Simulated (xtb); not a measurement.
**GFN2-xTB run of Sn3H6O3 (cyclo-(H2SnO)3)**

Wanted: a geometry optimisation of Sn3H6O3 (cyclo-(H2SnO)3). 

The calculation is run with xtb 6.7.1.

1 further run of the same task is left out (set aside as unsound or not needed).

### Step 1. The structure to begin with

The species is Sn3H6O3 (12 atoms), meant as a singlet with charge 0. All atoms were displaced at random from a relaxed shape. The run starts from this shape.

Bond lengths: Sn1–O4 1.945 Å, O4–Sn5 1.906 Å, Sn5–O8 2.007 Å, O8–Sn9 1.799 Å, Sn1–O12 1.929 Å, Sn9–O12 1.909 Å, Sn1–H2 1.603 Å, Sn1–H3 1.731 Å, Sn5–H6 1.691 Å, Sn5–H7 1.646 Å, Sn9–H10 1.672 Å, Sn9–H11 1.731 Å. Some angles: Sn1–O4–Sn5 140.2°, O4–Sn1–O12 100.2°, O4–Sn5–O8 101.0°, Sn5–O8–Sn9 133.9°, O8–Sn9–O12 108.2°, Sn1–O12–Sn9 135.3°, H2–Sn1–O4 105.5°, H2–Sn1–O12 110.7°, H3–Sn1–O4 107.0°, H3–Sn1–O12 102.2°.

### Step 2. A geometry optimisation at GFN2-xTB

Contents of detailed.inp:

```
$opt
   hessian=lindh-d2
$end
```

Contents of struc.xyz:

```xyz
12
H6O3Sn3
Sn     0.78734000    -1.28348000    -1.48210000
H      0.81050000    -2.86339000    -1.20939000
H      1.37523000    -0.43422000    -2.87176000
O      1.62661000    -0.47449000     0.07479000
Sn     1.22267000     0.73301000     1.49334000
H      2.00509000     2.22666000     1.36515000
H      1.41373000    -0.20939000     2.82958000
O     -0.76600000     0.90899000     1.29006000
Sn    -1.93694000     0.43628000     0.00824000
H     -3.09650000    -0.53097000     0.72581000
H     -2.52994000     1.84296000    -0.80879000
O     -1.00291000    -0.58622000    -1.30506000
```

Command:

```console
$ xtb struc.xyz --chrg 0 --input detailed.inp --gfn 2 --opt tight > xtb.out
```

Output:

```text
* xtb version 6.7.1
[...]
          :  # basis functions                  48          :
[...]
          :  # electrons                        36          :
[...]
          :  Hamiltonian                  GFN2-xTB          :
[...]
          :  net charge                          0          :
          :  unpaired electrons                  0          :
[...]
   *** convergence criteria satisfied after 16 iterations ***
[...]
   *** GEOMETRY OPTIMIZATION CONVERGED AFTER 10 ITERATIONS ***
[...]
   *** convergence criteria satisfied after 3 iterations ***
[...]
         ::                     SUMMARY                     ::
         :::::::::::::::::::::::::::::::::::::::::::::::::::::
         :: total energy             -21.534427447139 Eh    ::
         :: gradient norm              0.000113456834 Eh/a0 ::
         :: HOMO-LUMO gap              4.259136114221 eV    ::
         ::.................................................::
         :: SCC energy               -21.573037634996 Eh    ::
         :: -> isotropic ES            0.111108661649 Eh    ::
         :: -> anisotropic ES         -0.030621488102 Eh    ::
         :: -> anisotropic XC         -0.006862953800 Eh    ::
         :: -> dispersion             -0.010956463959 Eh    ::
         :: repulsion energy           0.038610187856 Eh    ::
         :: add. restraining           0.000000000000 Eh    ::
         :: total charge               0.000000000000 e     ::
         :::::::::::::::::::::::::::::::::::::::::::::::::::::
[...]
        18        2.0000           -0.4328758             -11.7791 (HOMO)
        19                         -0.2763554              -7.5200 (LUMO)
[...]
     #   Z          covCN         q      C6AA      α(0)
     1  50 Sn       3.916     0.357   315.658    32.393
     2   1 H        0.934     0.062     2.169     2.303
     3   1 H        0.934     0.062     2.169     2.303
     4   8 O        1.548    -0.481    22.571     6.409
     5  50 Sn       3.916     0.357   315.660    32.393
     6   1 H        0.934     0.062     2.170     2.303
     7   1 H        0.934     0.062     2.170     2.303
     8   8 O        1.548    -0.481    22.572     6.410
     9  50 Sn       3.916     0.357   315.657    32.393
    10   1 H        0.934     0.062     2.169     2.303
    11   1 H        0.934     0.062     2.169     2.303
    12   8 O        1.548    -0.481    22.572     6.410
[...]
     #   Z sym  total        # sym  WBO       # sym  WBO       # sym  WBO
 ---------------------------------------------------------------------------
     1  50 Sn   2.895 --    12 O    0.894     4 O    0.893     2 H    0.644
                             3 H    0.644
     2   1 H    0.989 --     1 Sn   0.644     3 H    0.157
     3   1 H    0.989 --     1 Sn   0.644     2 H    0.157
     4   8 O    2.230 --     5 Sn   0.894     1 Sn   0.893
     5  50 Sn   2.895 --     4 O    0.894     8 O    0.893     7 H    0.644
                             6 H    0.644
     6   1 H    0.989 --     5 Sn   0.644     7 H    0.157
     7   1 H    0.989 --     5 Sn   0.644     6 H    0.157
     8   8 O    2.230 --     9 Sn   0.893     5 Sn   0.893
     9  50 Sn   2.895 --     8 O    0.893    12 O    0.893    11 H    0.644
                            10 H    0.644
    10   1 H    0.989 --     9 Sn   0.644    11 H    0.157
[...]
molecular dipole:
                 x           y           z       tot (Debye)
 q only:       -0.001      -0.001      -0.000
   full:       -0.001      -0.001      -0.000       0.004
molecular quadrupole (traceless):
[...]
          | TOTAL ENERGY              -21.534427447139 Eh   |
          | GRADIENT NORM               0.000113456834 Eh/α |
          | HOMO-LUMO GAP               4.259136114221 eV   |
           -------------------------------------------------
[...]
```

Standard error:

```text
normal termination of xtb
```

Wall time 0.32 s (1 thread of Intel Xeon at 2.50GHz (Skylake/Cascade Lake), shared host).

Steps, from the record of the run:

| step | energy from the first frame kept (eV) |
| --- | --- |
| 0 | 0.0000 |
| 1 | -0.2129 |
| 2 | -0.2504 |
| 3 | -0.2625 |
| 4 | -0.2658 |
| 5 | -0.2669 |
| 6 | -0.2675 |
| 7 | -0.2677 |
| 8 | -0.2677 |
| 9 | -0.2677 |

After the run. Bond lengths: Sn1–O4 1.928 Å, O4–Sn5 1.928 Å, Sn5–O8 1.928 Å, O8–Sn9 1.928 Å, Sn1–O12 1.928 Å, Sn9–O12 1.928 Å, Sn1–H2 1.660 Å, Sn1–H3 1.660 Å, Sn5–H6 1.660 Å, Sn5–H7 1.660 Å, Sn9–H10 1.660 Å, Sn9–H11 1.660 Å. Some angles: Sn1–O4–Sn5 135.5°, O4–Sn1–O12 104.5°, O4–Sn5–O8 104.5°, Sn5–O8–Sn9 135.5°, O8–Sn9–O12 104.5°, Sn1–O12–Sn9 135.5°, H2–Sn1–O4 107.1°, H2–Sn1–O12 107.1°, H3–Sn1–O4 107.1°, H3–Sn1–O12 107.2°.

### Step 3. Outcome

Level: GFN2-xTB.

```
                      quantity          value
       total energy at the end   -21.53443 Eh
                 dipole moment         0.00 D
                   HOMO energy      -11.78 eV
                   LUMO energy       -7.52 eV
                 HOMO–LUMO gap        4.26 eV
             dispersion energy  -28.77 kJ/mol
mean polarisability (D4 model)    130.2 bohr³
```

At the final geometry: Bond lengths: Sn1–O4 1.928 Å, O4–Sn5 1.928 Å, Sn5–O8 1.928 Å, O8–Sn9 1.928 Å, Sn1–O12 1.928 Å, Sn9–O12 1.928 Å, Sn1–H2 1.660 Å, Sn1–H3 1.660 Å, Sn5–H6 1.660 Å, Sn5–H7 1.660 Å, Sn9–H10 1.660 Å, Sn9–H11 1.660 Å. Some angles: Sn1–O4–Sn5 135.5°, O4–Sn1–O12 104.5°, O4–Sn5–O8 104.5°, Sn5–O8–Sn9 135.5°, O8–Sn9–O12 104.5°, Sn1–O12–Sn9 135.5°, H2–Sn1–O4 107.1°, H2–Sn1–O12 107.1°, H3–Sn1–O4 107.1°, H3–Sn1–O12 107.2°. The optimisation took 10 steps and changed the energy by -0.268 eV. Mulliken charges run from -0.48 on O8 to +0.36 on Sn9.
